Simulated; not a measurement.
# Pd: structure and electronic structure

Program: an electronic-structure code. Level of theory: DFT PBE, with the methods named in each step. These are calculated values, not measurements.

### Step 1. Starting point

It takes space group Fm-3m (No. 225, cubic). Conventional cell: a = 3.890 Å, b = 3.890 Å, c = 3.890 Å, α = 90.00°, β = 90.00°, γ = 90.00°. Pd (site symmetry m-3m) has 12 Pd at 2.75 Å as nearest neighbours.

As a file:

```
CELL_PARAMETERS angstrom
0.00000 1.94490 1.94490
1.94490 0.00000 1.94490
1.94490 1.94490 0.00000
ATOMIC_POSITIONS crystal
Pd 0.00000 0.00000 0.00000
```

### Step 2. Relaxed, PAW

Input file input.yaml:

```yaml
crystal:
  lattice:
    - [0.0, 1.9449, 1.9449]
    - [1.9449, 0.0, 1.9449]
    - [1.9449, 1.9449, 0.0]
  atoms:
    - { symbol: Pd, position: [0.0, 0.0, 0.0] }
kpoints:
  mp_grid: { grid: [22, 22, 22] }
scf:
  occupations: { method: fermi_dirac, width: 0.05 }
hamiltonian:
  xc: pbe
  pseudopotentials: { kind: paw }
output:
  forces: true
  stress: true
relax:
  f_tol: 0.003
  max_steps: 80
  cell: {}
```

The run is started by

```sh
$ dft run input.yaml --threads 1 --pin off --max-ram 3072MiB --backend cpu --events-out ev --progress --plain --runs-dir out
```

Q: Estimate wall time and peak memory on 1 thread of Arm Neoverse V1, shared host.

About 17 s, with a peak of 0.34 GiB.
